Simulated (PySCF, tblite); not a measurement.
# C6H13BClP: geometry, infrared bands and NMR shifts

Wanted: the infrared bands and NMR shifts of C6H13BClP (`C[C@@H]1CB(P)C[C@H](Cl)C1`), by calculation.

Computed with tblite 0.8.0 and PySCF 2.14.0, with density-fitted response routines of our own, on a single molecule in the gas phase. Atoms are numbered from 0 throughout.

## (1) Starting geometry

22 atoms, charge 0, multiplicity 1; geometry from: force field or distance geometry start.

Bonds of the start (Å): C0–C1 1.48, C1–C2 1.51, C2–B3 1.58, B3–P4 1.95, B3–C5 1.61, C5–C6 1.51, C6–Cl7 1.76, C6–C8 1.51, C8–C1 1.52, C0–H9 1.11, C0–H10 1.12, C0–H11 1.12, C1–H12 1.14, C2–H13 1.12, C2–H14 1.11, P4–H15 1.47, P4–H16 1.46, C5–H17 1.10, C5–H18 1.11, C6–H19 1.13, C8–H20 1.11, C8–H21 1.10.

## (2) Optimising the geometry with GFN2-xTB

Job settings and geometry (Å):

```
{"job": {"kind": "relax", "xc": "GFN2-xTB", "basis": "xTB"}, "charge": 0, "multiplicity": 1}
C     -1.751600     1.730700    -0.571900
C     -0.783100     0.720200    -0.080400
C      0.545000     0.787700    -0.798700
B      1.494400    -0.412500    -0.410400
P      3.010100     0.068800     0.713800
C      0.821200    -1.824300    -0.043400
C     -0.374300    -1.479800     0.817600
Cl    -1.130000    -2.883500     1.561900
C     -1.306200    -0.703600    -0.090300
H     -2.815300     1.405700    -0.521600
H     -1.468500     2.098200    -1.588300
H     -1.653900     2.624600     0.095700
H     -0.570500     0.943900     1.014700
H      1.025300     1.756100    -0.513300
H      0.352100     0.830700    -1.892100
H      2.429000     0.595200     1.955400
H      3.671500     1.169800     0.013600
H      0.511500    -2.341300    -0.963400
H      1.550000    -2.411900     0.549200
H     -0.025700    -0.752500     1.604200
H     -2.356700    -0.778200     0.247200
H     -1.184700    -1.124500    -1.100500
```

Launch:

```
$ OMP_NUM_THREADS=1 python probes_run.py task.json out
```

The driver reads the jobs from task.json and runs them one after another.

The program printed:

```text
step      E/eV     max force
  0    -754.26179    2.286
  1    -754.60043    1.583
  2    -754.87349    1.119
  3    -755.08438    0.985
  4    -755.19409    0.567
  5    -755.24035    0.525
  6    -755.27781    0.502
  7    -755.31089    0.433
  8    -755.33638    0.353
  9    -755.35618    0.286
 10    -755.37602    0.390
 11    -755.40221    0.481
 12    -755.43356    0.470
 13    -755.46281    0.482
 14    -755.48824    0.364
 15    -755.51087    0.307
 16    -755.52826    0.288
 17    -755.54374    0.282
 18    -755.56018    0.308
 19    -755.57940    0.416
 20    -755.60225    0.404
 21    -755.62385    0.398
 22    -755.64006    0.272
 23    -755.65238    0.270
 24    -755.66334    0.303
 25    -755.67347    0.231
 26    -755.68203    0.179
 27    -755.68849    0.178
 28    -755.69348    0.183
 29    -755.69706    0.171
 30    -755.70075    0.137
 31    -755.70481    0.130
 32    -755.70877    0.151
 33    -755.71436    0.178
 34    -755.72136    0.228
 35    -755.72912    0.200
 36    -755.73681    0.151
 37    -755.74331    0.182
 38    -755.75061    0.219
 39    -755.75891    0.374
 40    -755.77292    0.328
 41    -755.79059    0.307
 42    -755.80326    0.239
 43    -755.80816    0.230
 44    -755.81600    0.187
 45    -755.82327    0.264
 46    -755.83318    0.237
 47    -755.83877    0.167
 48    -755.84405    0.141
 49    -755.84898    0.188
 50    -755.85282    0.255
 51    -755.85819    0.173
 52    -755.86119    0.109
 53    -755.86313    0.102
 54    -755.86438    0.093
 55    -755.86616    0.091
 56    -755.86748    0.088
 57    -755.86870    0.070
 58    -755.86973    0.063
 59    -755.87081    0.060
 60    -755.87192    0.080
 61    -755.87303    0.085
 62    -755.87406    0.070
 63    -755.87489    0.052
 64    -755.87546    0.041
 65    -755.87595    0.048
 66    -755.87652    0.057
 67    -755.87723    0.060
 68    -755.87801    0.067
 69    -755.87871    0.060
 70    -755.87934    0.063
 71    -755.88003    0.055
 72    -755.88087    0.062
 73    -755.88176    0.072
 74    -755.88256    0.066
 75    -755.88332    0.064
 76    -755.88413    0.060
 77    -755.88494    0.068
 78    -755.88566    0.064
 79    -755.88631    0.068
 80    -755.88707    0.073
 81    -755.88809    0.076
 82    -755.88924    0.091
 83    -755.89012    0.061
 84    -755.89069    0.065
 85    -755.89118    0.058
 86    -755.89191    0.073
 87    -755.89288    0.079
 88    -755.89362    0.063
 89    -755.89430    0.076
 90    -755.89504    0.070
 91    -755.89596    0.074
 92    -755.89675    0.066
 93    -755.89719    0.043
 94    -755.89743    0.035
 95    -755.89770    0.041
 96    -755.89805    0.052
 97    -755.89839    0.047
 98    -755.89864    0.035
 99    -755.89884    0.032
100    -755.89906    0.043
101    -755.89931    0.047
102    -755.89957    0.035
103    -755.89984    0.035
104    -755.90016    0.049
105    -755.90052    0.054
106    -755.90083    0.036
107    -755.90106    0.034
108    -755.90130    0.035
109    -755.90163    0.046
110    -755.90201    0.051
111    -755.90231    0.038
112    -755.90250    0.031
113    -755.90266    0.030
114    -755.90286    0.041
115    -755.90308    0.038
116    -755.90327    0.027
117    -755.90344    0.028
118    -755.90360    0.024
119    -755.90378    0.032
120    -755.90397    0.025
121    -755.90417    0.026
122    -755.90440    0.031
123    -755.90467    0.041
124    -755.90492    0.035
125    -755.90513    0.027
126    -755.90532    0.028
127    -755.90555    0.040
128    -755.90583    0.043
129    -755.90607    0.030
130    -755.90624    0.033
131    -755.90637    0.032
132    -755.90655    0.039
133    -755.90677    0.038
134    -755.90698    0.029
135    -755.90710    0.023
136    -755.90719    0.019
137    -755.90728    0.021
138    -755.90737    0.016
139    -755.90743    0.013
140    -755.90747    0.012
141    -755.90750    0.011
142    -755.90753    0.009
```

Step by step: (not every step is listed)

| step | energy from step 0 (eV) | largest force (eV/Å) |
| --- | --- | --- |
| 0 | 0.0000 | 2.2864 |
| 1 | -0.3386 | 1.5831 |
| 2 | -0.6117 | 1.1194 |
| 3 | -0.8226 | 0.9853 |
| 4 | -0.9323 | 0.5665 |
| 5 | -0.9786 | 0.5246 |
| 6 | -1.0160 | 0.5017 |
| 7 | -1.0491 | 0.4326 |
| 8 | -1.0746 | 0.3534 |
| 20 | -1.3405 | 0.4039 |
| 32 | -1.4470 | 0.1509 |
| 44 | -1.5542 | 0.1866 |
| 56 | -1.6057 | 0.0879 |
| 68 | -1.6162 | 0.0668 |
| 80 | -1.6253 | 0.0731 |
| 92 | -1.6350 | 0.0656 |
| 104 | -1.6384 | 0.0487 |
| 116 | -1.6415 | 0.0271 |
| 128 | -1.6440 | 0.0426 |
| 137 | -1.6455 | 0.0209 |
| 138 | -1.6456 | 0.0157 |
| 139 | -1.6456 | 0.0130 |
| 140 | -1.6457 | 0.0119 |
| 141 | -1.6457 | 0.0109 |
| 142 | -1.6457 | 0.0090 |

Distances of close pairs at the start and the end, largest changes first:

| bond | before (Å) | after (Å) | change (Å) |
| --- | --- | --- | --- |
| P4–H15 | 1.468 | 1.382 | -0.087 |
| P4–H16 | 1.463 | 1.381 | -0.081 |
| B3–P4 | 1.948 | 1.887 | -0.061 |
| C6–Cl7 | 1.759 | 1.805 | +0.045 |
| C0–C1 | 1.483 | 1.527 | +0.043 |
| C1–H12 | 1.138 | 1.096 | -0.042 |
| C6–H19 | 1.127 | 1.094 | -0.033 |
| C0–H11 | 1.120 | 1.088 | -0.032 |

The next job starts from the end point, and lists it.

## (3) Infrared spectrum with GFN2-xTB

Job settings and geometry (Å):

```
{"job": {"kind": "ir", "xc": "GFN2-xTB", "basis": "xTB"}, "charge": 0, "multiplicity": 1}
C     -1.865113     1.720075    -0.777919
C     -0.925197     0.820030     0.020737
C      0.523419     0.972788    -0.465218
B      1.515566    -0.147458     0.030257
P      3.383356     0.084649    -0.104694
C      0.924989    -1.572062     0.380990
C     -0.530022    -1.525845     0.823261
Cl    -1.220930    -3.193138     0.833558
C     -1.375212    -0.640857    -0.079142
H     -2.876501     1.671463    -0.380959
H     -1.892187     1.410654    -1.820847
H     -1.530031     2.753863    -0.735397
H     -0.969103     1.119647     1.074277
H      0.867698     1.986550    -0.242526
H      0.520107     0.907091    -1.561044
H      3.767386    -0.539401     1.066520
H      3.484684     1.364238     0.406037
H      0.985539    -2.157428    -0.545067
H      1.513707    -2.127830     1.115026
H     -0.603149    -1.184298     1.859666
H     -2.423872    -0.719750     0.213753
H     -1.285546    -0.983594    -1.112117
```

The program printed:

```text
mode    cm-1     km/mol
  1      53.4      1.52
  2      98.8      0.52
  3     136.4      4.06
  4     141.8      0.42
  5     169.9      5.46
  6     202.9      0.68
  7     225.0      0.05
  8     289.9      0.33
  9     309.6      9.67
 10     321.8      5.34
 11     359.5      0.99
 12     404.9      0.20
 13     437.1      9.47
 14     447.8      1.27
 15     616.6     35.37
 16     671.9     25.04
 17     690.3      0.84
 18     728.1      5.75
 19     775.7      7.24
 20     819.4     33.89
 21     867.1     24.56
 22     921.4      3.80
 23     937.8     49.94
 24     967.6     26.04
 25     994.2      6.36
 26    1028.9     22.79
 27    1054.5      3.94
 28    1102.3     16.54
 29    1126.5     24.74
 30    1136.3     38.93
 31    1144.8     65.84
 32    1162.4      5.75
 33    1174.5     15.74
 34    1219.1      3.97
 35    1239.4     15.53
 36    1259.9     35.69
 37    1276.5     14.81
 38    1295.5     51.21
 39    1318.7      0.41
 40    1333.7     19.84
 41    1353.8     24.50
 42    1416.7      2.04
 43    1454.1      6.48
 44    1456.3      8.25
 45    1483.5      1.33
 46    1501.9      1.53
 47    1503.8      3.29
 48    2318.8     96.80
 49    2405.5    136.25
 50    2908.1      6.40
 51    2917.0      2.22
 52    2923.8     37.15
 53    2932.9     33.01
 54    2961.9     34.87
 55    2969.2     20.74
 56    2978.5     32.07
 57    2986.9     33.40
 58    3028.5     43.06
 59    3033.6     47.41
 60    3039.7     32.18
```

The strongest bands and the atoms that carry them (share of the mass-weighted mode):

| cm⁻¹ | km/mol | atoms |
| --- | --- | --- |
| 938 | 49.9 | B3 22 %, C8 17 % |
| 1136 | 38.9 | H16 45 %, H15 44 % |
| 1145 | 65.8 | B3 36 %, C5 15 %, C6 11 % |
| 1296 | 51.2 | H20 24 %, H19 13 % |
| 2319 | 96.8 | H15 49 %, H16 49 % |
| 2406 | 136.2 | H16 48 %, H15 48 % |
| 3028 | 43.1 | H10 83 % |
| 3034 | 47.4 | H9 49 %, H11 41 % |

## (4) NMR shieldings: PBE0/pcSseg-1

Settings changed since step 3:

```diff
@@ -1,2 +1,2 @@
-{"job": {"kind": "ir", "xc": "GFN2-xTB", "basis": "xTB"}, "charge": 0, "multiplicity": 1}
+{"job": {"kind": "nmr", "xc": "PBE0", "basis": "pcSseg-1"}, "charge": 0, "multiplicity": 1}
 C     -1.865113     1.720075    -0.777919
```

Level: GIAO PBE0/pcSseg-1 NMR shielding, non-relativistic, gas phase.

The program printed:

```text
coarse grid: 18912 points
cycle   1  E = -1062.1028661373  dE =  9.408e-01  |g| = 4.674e-01  |ddm| = 4.146e+00
cycle   2  E = -1062.0976176986  dE =  5.248e-03  |g| = 5.085e-01  |ddm| = 9.479e-01
cycle   3  E = -1062.1628188914  dE = -6.520e-02  |g| = 5.479e-02  |ddm| = 5.220e-01
cycle   4  E = -1062.1634945675  dE = -6.757e-04  |g| = 2.526e-02  |ddm| = 1.031e-01
cycle   5  E = -1062.1636445929  dE = -1.500e-04  |g| = 5.121e-03  |ddm| = 3.198e-02
cycle   6  E = -1062.1636503103  dE = -5.717e-06  |g| = 2.089e-03  |ddm| = 7.821e-03
final grid: 171968 points
cycle   7  E = -1062.2161654014  dE = -7.158e-05  |g| = 9.049e-03  |ddm| = 4.594e-02
cycle   8  E = -1062.2161567997  dE =  8.602e-06  |g| = 1.054e-02  |ddm| = 1.844e-02
cycle   9  E = -1062.2161853825  dE = -2.858e-05  |g| = 1.239e-03  |ddm| = 1.147e-02
cycle  10  E = -1062.2161857239  dE = -3.414e-07  |g| = 3.448e-04  |ddm| = 1.997e-03
cycle  11  E = -1062.2161857529  dE = -2.893e-08  |g| = 7.472e-05  |ddm| = 3.930e-04
cycle  12  E = -1062.2161857541  dE = -1.199e-09  |g| = 2.781e-05  |ddm| = 9.983e-05
cycle  13  E = -1062.2161857542  dE = -1.830e-10  |g| = 4.722e-06  |ddm| = 3.067e-05
converged SCF energy = -1062.2161857542

GIAO shielding tensors (ppm)
atom      isotropic    diamagn.    paramagn.     s11        s22        s33       span
  0 C      159.582     245.711     -86.130    140.685    150.525    187.535     46.850
  1 C      152.053     246.627     -94.574    144.723    148.464    162.973     18.250
  2 C      147.381     252.222    -104.841    121.485    154.305    166.353     44.868
  3 B        4.445     189.719    -185.274    -70.531    -36.387    120.252    190.783
  4 P      523.830     966.819    -442.989    470.248    471.073    630.170    159.922
  5 C      141.928     251.759    -109.832    115.927    145.175    164.680     48.753
  6 C      120.903     243.678    -122.775     85.032    118.304    159.374     74.342
  7 Cl     731.688    1146.181    -414.493    501.085    636.940   1057.039    555.954
  8 C      136.799     249.710    -112.911    118.003    129.180    163.213     45.211
  9 H       30.456      29.154       1.302     25.714     28.104     37.550     11.837
 10 H       30.951      30.003       0.949     27.595     29.086     36.173      8.578
 11 H       30.535      29.315       1.220     25.880     28.275     37.450     11.571
 12 H       30.243      33.412      -3.169     27.290     29.080     34.358      7.069
 13 H       29.689      32.842      -3.154     24.693     29.350     35.024     10.331
 14 H       30.944      32.249      -1.305     27.082     30.648     35.102      8.020
 15 H       29.339      29.567      -0.228     24.331     27.852     35.833     11.502
 16 H       29.350      29.769      -0.419     24.356     27.851     35.844     11.489
 17 H       30.105      30.352      -0.247     26.293     30.227     33.795      7.502
 18 H       28.967      30.951      -1.985     23.948     28.812     34.140     10.192
 19 H       27.768      30.754      -2.986     23.708     28.778     30.818      7.110
 20 H       29.612      32.235      -2.623     24.031     31.477     33.328      9.297
 21 H       30.510      32.518      -2.008     26.981     31.712     32.837      5.856
```

It took 2.6 min on 1 thread of Intel Xeon at 2.50GHz, shared host; peak memory 1.1 GiB.

Shifts follow as δ = σ(reference) − σ, with reference shieldings (ppm) from runs at the same level and on the same kind of geometry: 1H TMS 31.72, 13C TMS 186.9, 31P H3PO4 318.4, 11B BF3·OEt2 100.1, 35Cl HCl 950. The references are single molecules in the gas phase, so shifts against H2O, NH3, PH3, H3PO4 or CFCl3 are not on the usual liquid scales and can be off by tens of ppm. Atoms listed in one row are averaged.

| atoms | environment | σ (ppm) | δ (ppm) | δ scaled to CDCl3 |
| --- | --- | --- | --- | --- |
| C6 | sp3 CH bonded to Cl | 120.9 | 66.0 | 62.5 |
| C8 | sp3 CH2 in a ring | 136.8 | 50.1 | 47.0 |
| C5 | sp3 CH2 bonded to B | 141.9 | 45.0 | 42.0 |
| C2 | sp3 CH2 bonded to B | 147.4 | 39.5 | 36.7 |
| C1 | sp3 CH in a ring | 152.1 | 34.9 | 32.1 |
| C0 | methyl carbon | 159.6 | 27.3 | 24.8 |
| H19 | hydrogen on an sp3 CH bonded to Cl | 27.77 | 3.95 | 3.83 |
| H18 | hydrogen on an sp3 CH2 bonded to B | 28.97 | 2.75 | 2.70 |
| H15, H16 | hydrogen on a phosphorus bonded to B | 29.34 | 2.37 | – |
| H20 | hydrogen on an sp3 CH2 in a ring | 29.61 | 2.10 | 2.09 |
| H13 | hydrogen on an sp3 CH2 bonded to B | 29.69 | 2.03 | 2.02 |
| H17 | hydrogen on an sp3 CH2 bonded to B | 30.11 | 1.61 | 1.63 |
| H12 | hydrogen on an sp3 CH in a ring | 30.24 | 1.47 | 1.50 |
| H21 | hydrogen on an sp3 CH2 in a ring | 30.51 | 1.21 | 1.24 |
| H9, H10, H11 | hydrogen on a methyl carbon | 30.65 | 1.07 | 1.11 |
| H14 | hydrogen on an sp3 CH2 bonded to B | 30.94 | 0.77 | 0.83 |
| B3 | boron bonded to 2 C, P, in a 6-membered ring | 4.4 | 95.6 | – |
| P4 | phosphorus bonded to B, 2 H | 523.8 | -205.5 | – |
| Cl7 | chlorine bonded to C | 732 | 218 | – |

The scaled column applies a straight-line fit of computed shieldings to shifts measured in CDCl3, with any fitted terms for Cl, Br or S neighbours (root-mean-square error 0.16 ppm for H, 1.9 ppm for C).

The run also stored atomic charges by several schemes (e):

| atoms | Mulliken | IAO | Hirshfeld | ESP fit |
| --- | --- | --- | --- | --- |
| C0 | -0.17 | -0.42 | -0.12 | -0.64 |
| C1 | -0.38 | -0.09 | -0.02 | 0.34 |
| C2 | -0.38 | -0.40 | -0.14 | -0.30 |
| B3 | 0.31 | 0.10 | 0.14 | 0.26 |
| P4 | -0.07 | 0.09 | 0.01 | -0.38 |
| C5 | -0.35 | -0.40 | -0.15 | -0.27 |
| C6 | -0.27 | -0.06 | 0.02 | -0.26 |
| Cl7 | -0.13 | -0.15 | -0.09 | -0.16 |
| C8 | -0.10 | -0.26 | -0.08 | -0.28 |

Mayer bond orders: C0–C1 1.05, C1–C2 1.01, C2–B3 1.00, B3–P4 1.18, B3–C5 0.98, C5–C6 1.01, C6–Cl7 1.01, C6–C8 0.98, C8–C1 0.99.

Ring of atoms C1, C2, B3, C5, C6, C8: NICS(0) -0.1, NICS(1) -2.2, NICS(1)zz 2.9 ppm (means of both faces).

## (5) Results

| quantity | value |
| --- | --- |
| strongest single infrared mode (GFN2-xTB) | 2406 cm⁻¹, 136 km/mol |
| zero-point energy (GFN2-xTB) | 111.6 kcal/mol |
| 13C shifts against TMS (PBE0/pcSseg-1) | 66.0, 50.1, 45.0, 39.5, 34.9, 27.3 ppm |
| 1H shifts against TMS (PBE0/pcSseg-1, means over atoms taken as alike) | 3.95, 2.75, 2.37, 2.10, 2.03, 1.61, 1.47, 1.21, 1.07, 0.77 ppm |
| 11B shifts against BF3·OEt2 (PBE0/pcSseg-1) | 95.6 ppm |
| 31P shifts against H3PO4 (PBE0/pcSseg-1) | -205.5 ppm |
| 35Cl shifts against HCl (PBE0/pcSseg-1) | 218 ppm |

**Reading.** The optimisation took 142 steps and gained 1.646 eV; among the close pairs (by a distance rule), P4–H15 changed most, from 1.468 to 1.382 Å. No mode is imaginary among the 60: a minimum at this level. The strongest single mode, at 2406 cm⁻¹, moves mainly H16 and H15. GFN2-xTB is a fitted tight-binding method: band positions and strengths are rough. Its intensities can rank the bands wrongly. C6 (sp3 CH bonded to Cl) lies farthest downfield among carbon, at 66.0 ppm; deshielded by the electronegative neighbour. H19 (hydrogen on an sp3 CH bonded to Cl) lies farthest downfield among hydrogen, at 3.95 ppm; its carbon carries Cl, hence the downfield position. At PBE0/pcSseg-1: The widest tensor belongs to Cl7: span 556 ppm, with a paramagnetic part of -414 ppm.
